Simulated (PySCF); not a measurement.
# C4H6ClGa: NMR shifts at several levels of theory

Aim: compute the NMR shifts of C4H6ClGa (`ClC1=C[CH2][GaH][CH2]1`) at several levels, and see how far they spread and what each costs.

Programs: PySCF 2.14.0, with density-fitted response routines of our own. Each step states its level of theory. These are calculated values for one molecule in the gas phase, unless marked as measured. Atoms are numbered from 0 throughout.

1 further run of the same task is left out (for a known fault of the program). Runs told in other sessions of the task aren't counted.

## 1. The starting structure

12 atoms, charge 0, multiplicity 1; geometry from: PBE0-D3(BJ)/def2-SVP.

Bonds of the start (Å): Cl0–C1 1.74, C1–C2 1.37, C2–C3 1.49, C3–Ga4 2.00, Ga4–C5 2.02, C5–C1 1.49, C2–H6 1.09, C3–H7 1.10, C3–H8 1.10, Ga4–H9 1.56, C5–H10 1.10, C5–H11 1.10.

## 2. Nuclear shieldings: PBE0/6-31G*

What the job is given:

```
{"job": {"kind": "nmr", "xc": "PBE0", "basis": "6-31G*", "pop": true}, "charge": 0, "multiplicity": 1}
Cl     1.846429    -1.394222     1.565827
C      0.761429    -0.672381     0.414899
C     -0.590632    -0.785571     0.582922
C     -1.494574    -0.057083    -0.354279
Ga    -0.183028     1.450473    -0.190648
C      1.319239     0.185114    -0.661731
H     -0.980861    -1.320164     1.454038
H     -2.519001     0.046353     0.021281
H     -1.502509    -0.452923    -1.380777
H     -0.166376     2.726383     0.707911
H      2.362855     0.468830    -0.488876
H      1.188093    -0.227165    -1.673090
```

Level: GIAO PBE0/6-31G* NMR shielding, non-relativistic, gas phase.

On the command line:

```bash
OMP_NUM_THREADS=1 python probes_run.py task.json out
```

This one command runs all jobs of the session in turn.

Log:

```text
coarse grid: 49288 points
cycle   1  E = -2540.0910173381  dE =  2.876e-01  |g| = 6.013e-01  |ddm| = 3.464e+00
cycle   2  E = -2540.0407424592  dE =  5.027e-02  |g| = 8.005e-01  |ddm| = 1.143e+00
cycle   3  E = -2540.1566072361  dE = -1.159e-01  |g| = 7.077e-02  |ddm| = 7.001e-01
cycle   4  E = -2540.1577559240  dE = -1.149e-03  |g| = 3.857e-02  |ddm| = 1.303e-01
cycle   5  E = -2540.1581355896  dE = -3.797e-04  |g| = 9.338e-03  |ddm| = 4.421e-02
cycle   6  E = -2540.1581551273  dE = -1.954e-05  |g| = 3.558e-03  |ddm| = 1.451e-02
cycle   7  E = -2540.1581582611  dE = -3.134e-06  |g| = 6.703e-04  |ddm| = 4.176e-03
final grid: 102104 points
cycle   8  E = -2540.1581775931  dE =  8.672e-08  |g| = 9.228e-04  |ddm| = 2.368e-03
cycle   9  E = -2540.1581772758  dE =  3.172e-07  |g| = 1.404e-03  |ddm| = 2.929e-03
cycle  10  E = -2540.1581778409  dE = -5.651e-07  |g| = 1.342e-04  |ddm| = 1.754e-03
cycle  11  E = -2540.1581778451  dE = -4.210e-09  |g| = 2.532e-05  |ddm| = 1.622e-04
cycle  12  E = -2540.1581778453  dE = -1.810e-10  |g| = 5.442e-06  |ddm| = 3.392e-05
converged SCF energy = -2540.1581778453

GIAO shielding tensors (ppm)
atom      isotropic    diamagn.    paramagn.     s11        s22        s33       span
  0 Cl     718.961    1145.924    -426.962    510.288    620.077   1026.519    516.231
  1 C       62.356     255.416    -193.060    -27.930     93.021    121.976    149.905
  2 C       78.110     254.846    -176.736    -16.151     92.492    157.990    174.141
  3 C      170.710     247.519     -76.810    153.853    172.038    186.238     32.385
  4 Ga    1720.738    2644.667    -923.929   1462.231   1619.669   2080.315    618.084
  5 C      165.854     248.503     -82.649    151.264    162.095    184.204     32.940
  6 H       25.763      29.638      -3.875     22.202     25.845     29.242      7.039
  7 H       30.428      29.157       1.271     25.548     27.342     38.395     12.847
  8 H       30.634      29.612       1.022     25.527     26.902     39.475     13.948
  9 H       26.993      28.310      -1.317     19.806     20.321     40.852     21.045
 10 H       30.321      29.501       0.821     25.117     29.056     36.791     11.674
 11 H       30.323      29.663       0.660     25.679     26.662     38.628     12.949
```

It took 15 s on 1 thread of Arm Neoverse V1, shared host; peak memory 0.71 GiB.

The references, computed at this level on geometries of the same kind, shield at (ppm): ¹H TMS 31.96, ¹³C TMS 194.1, ⁷¹Ga GaH4- 1880, ³⁵Cl HCl 930. Their shielding less the atom's gives the shift. The references are single molecules in the gas phase. Shifts against hydride references such as AlH4− lie on their own scale. Atoms listed in one row are averaged.

```tsv
atoms	environment	σ (ppm)	δ (ppm)
C1	fully substituted alkene carbon bonded to Cl	62.4	131.8
C2	alkene CH	78.1	116.0
C5	allylic sp3 CH2 bonded to Ga	165.9	28.3
C3	allylic sp3 CH2 bonded to Ga	170.7	23.4
H6	hydrogen on an alkene CH	25.76	6.20
H9	hydrogen on a Ga bonded to 2 C, in a 5-membered ring	26.99	4.97
H10, H11	hydrogen on an allylic sp3 CH2 bonded to Ga	30.32	1.64
H7, H8	hydrogen on an allylic sp3 CH2 bonded to Ga	30.53	1.43
Cl0	chlorine bonded to C	719	211
Ga4	Ga bonded to 2 C, H, in a 5-membered ring	1721	159
```

The run also stored atomic charges by several schemes (e):

```tsv
atoms	Mulliken	IAO	Hirshfeld	ESP fit
Cl0	0.00	-0.04	-0.07	-0.09
C1	-0.10	-0.02	0.02	-0.01
C2	-0.15	-0.16	-0.05	0.02
C3	-0.45	-0.52	-0.17	-0.52
Ga4	0.08	0.60	0.33	0.40
C5	-0.45	-0.52	-0.17	-0.43
```

Mayer bond orders: Cl0–C1 1.04, C1–C2 1.61, C2–C3 1.00, C3–Ga4 0.92, Ga4–C5 0.89, C5–C1 1.00.

Ring of atoms C1, C2, C3, Ga4, C5: NICS(0) -11.1, NICS(1) -9.1, NICS(1)zz -11.0 ppm (means of both faces; NICS(1) differs between them: -13.9 and -4.3). The ring holds saturated atoms, so no π current runs round it: these values come from its σ bonds, any local π bonds and neighbouring rings, and say nothing of aromaticity.

The two faces differ (NICS(1)zz -15.8 and -6.1 ppm, in the same order).

## 3. Shielding tensors: PBE0/def2-SVP

Same as in step 2 but for these lines:

```diff
@@ -1,2 +1,2 @@
-{"job": {"kind": "nmr", "xc": "PBE0", "basis": "6-31G*", "pop": true}, "charge": 0, "multiplicity": 1}
+{"job": {"kind": "nmr", "xc": "PBE0", "basis": "def2-SVP", "pop": true}, "charge": 0, "multiplicity": 1}
 Cl     1.846429    -1.394222     1.565827
```

With the program's defaults for keys left out, this is: GIAO PBE0/def2-SVP NMR shielding, non-relativistic, gas phase.

Log:

```text
coarse grid: 49288 points
cycle   1  E = -2539.8942396360  dE =  2.175e-01  |g| = 5.704e-01  |ddm| = 3.826e+00
cycle   2  E = -2539.8476145204  dE =  4.663e-02  |g| = 7.531e-01  |ddm| = 1.144e+00
cycle   3  E = -2539.9553084436  dE = -1.077e-01  |g| = 7.412e-02  |ddm| = 7.065e-01
cycle   4  E = -2539.9565441786  dE = -1.236e-03  |g| = 3.955e-02  |ddm| = 1.462e-01
cycle   5  E = -2539.9569373398  dE = -3.932e-04  |g| = 8.785e-03  |ddm| = 4.903e-02
cycle   6  E = -2539.9569547015  dE = -1.736e-05  |g| = 3.344e-03  |ddm| = 1.506e-02
cycle   7  E = -2539.9569575190  dE = -2.818e-06  |g| = 6.581e-04  |ddm| = 4.276e-03
final grid: 102104 points
cycle   8  E = -2539.9569572681  dE =  9.177e-08  |g| = 9.094e-04  |ddm| = 2.746e-03
cycle   9  E = -2539.9569569375  dE =  3.306e-07  |g| = 1.412e-03  |ddm| = 3.103e-03
cycle  10  E = -2539.9569575065  dE = -5.690e-07  |g| = 1.083e-04  |ddm| = 1.854e-03
cycle  11  E = -2539.9569575091  dE = -2.616e-09  |g| = 2.300e-05  |ddm| = 1.549e-04
cycle  12  E = -2539.9569575093  dE = -1.382e-10  |g| = 5.036e-06  |ddm| = 3.406e-05
converged SCF energy = -2539.9569575093

GIAO shielding tensors (ppm)
atom      isotropic    diamagn.    paramagn.     s11        s22        s33       span
  0 Cl     728.809    1145.375    -416.566    526.461    643.921   1016.043    489.582
  1 C       55.988     258.853    -202.864    -39.184     84.098    123.051    162.234
  2 C       76.266     252.661    -176.395    -21.723     90.053    160.469    182.192
  3 C      172.348     247.555     -75.207    155.566    173.054    188.423     32.857
  4 Ga    1657.334    2640.391    -983.056   1397.480   1521.422   2053.101    655.622
  5 C      167.524     246.389     -78.865    153.203    163.395    185.975     32.772
  6 H       25.142      31.287      -6.145     21.480     25.116     28.831      7.351
  7 H       29.902      29.030       0.872     25.182     26.693     37.831     12.650
  8 H       30.169      29.786       0.383     24.858     26.350     39.300     14.442
  9 H       26.917      28.197      -1.280     19.909     20.442     40.400     20.491
 10 H       29.774      29.090       0.684     24.728     28.450     36.144     11.416
 11 H       29.814      29.295       0.519     25.161     26.007     38.275     13.114
```

Wall time 16 s (1 thread of Arm Neoverse V1, shared host); peak memory 0.83 GiB.

This run: δ C1 137.7, C2 117.5, C5 26.2, C3 21.4, H6 6.20, H9 4.42 ppm.

## 4. Nuclear shieldings: PBE0/def2-TZVP

Same as in step 3 but for these lines:

```diff
@@ -1,2 +1,2 @@
-{"job": {"kind": "nmr", "xc": "PBE0", "basis": "def2-SVP", "pop": true}, "charge": 0, "multiplicity": 1}
+{"job": {"kind": "nmr", "xc": "PBE0", "basis": "def2-TZVP", "pop": true}, "charge": 0, "multiplicity": 1}
 Cl     1.846429    -1.394222     1.565827
```

Level: GIAO PBE0/def2-TZVP NMR shielding, non-relativistic, gas phase.

Log:

```text
coarse grid: 49288 points
cycle   1  E = -2540.4429373559  dE =  2.809e-01  |g| = 8.097e-01  |ddm| = 2.832e+00
cycle   2  E = -2540.3630845633  dE =  7.985e-02  |g| = 1.114e+00  |ddm| = 1.192e+00
cycle   3  E = -2540.5270281883  dE = -1.639e-01  |g| = 7.857e-02  |ddm| = 7.254e-01
cycle   4  E = -2540.5280466407  dE = -1.018e-03  |g| = 5.627e-02  |ddm| = 1.319e-01
cycle   5  E = -2540.5288515101  dE = -8.049e-04  |g| = 1.006e-02  |ddm| = 5.083e-02
cycle   6  E = -2540.5288712233  dE = -1.971e-05  |g| = 4.666e-03  |ddm| = 1.278e-02
cycle   7  E = -2540.5288759718  dE = -4.748e-06  |g| = 1.309e-03  |ddm| = 4.439e-03
final grid: 102104 points
cycle   8  E = -2540.5288534744  dE =  6.683e-07  |g| = 2.118e-03  |ddm| = 4.298e-03
cycle   9  E = -2540.5288510389  dE =  2.436e-06  |g| = 3.725e-03  |ddm| = 4.694e-03
cycle  10  E = -2540.5288546214  dE = -3.583e-06  |g| = 2.755e-04  |ddm| = 3.004e-03
cycle  11  E = -2540.5288546379  dE = -1.645e-08  |g| = 5.253e-05  |ddm| = 2.672e-04
cycle  12  E = -2540.5288546386  dE = -6.903e-10  |g| = 9.048e-06  |ddm| = 5.781e-05
converged SCF energy = -2540.5288546386

GIAO shielding tensors (ppm)
atom      isotropic    diamagn.    paramagn.     s11        s22        s33       span
  0 Cl     651.378    1144.911    -493.532    418.473    532.131   1003.532    585.059
  1 C       43.342     250.323    -206.981    -59.994     77.865    112.156    172.150
  2 C       62.015     253.692    -191.677    -43.041     79.098    149.987    193.028
  3 C      162.444     245.787     -83.343    144.032    163.702    179.599     35.567
  4 Ga    1586.815    2643.505   -1056.690   1313.964   1450.301   1996.178    682.214
  5 C      157.895     246.472     -88.576    142.679    152.827    178.180     35.500
  6 H       24.899      30.383      -5.485     21.499     24.687     28.510      7.011
  7 H       29.801      29.258       0.543     25.192     26.771     37.441     12.249
  8 H       30.207      29.849       0.358     25.158     26.470     38.993     13.835
  9 H       26.884      27.833      -0.948     20.016     20.531     40.106     20.090
 10 H       29.634      29.249       0.385     24.795     28.534     35.572     10.777
 11 H       29.849      29.753       0.096     25.432     26.164     37.950     12.518
```

Wall time 42 s (1 thread of Arm Neoverse V1, shared host); peak memory 1.1 GiB.

In short: δ C1 143.3, C2 124.6, C5 28.8, C3 24.2, H6 6.58, H9 4.60 ppm.

(Part 1 of 2 ends here.)
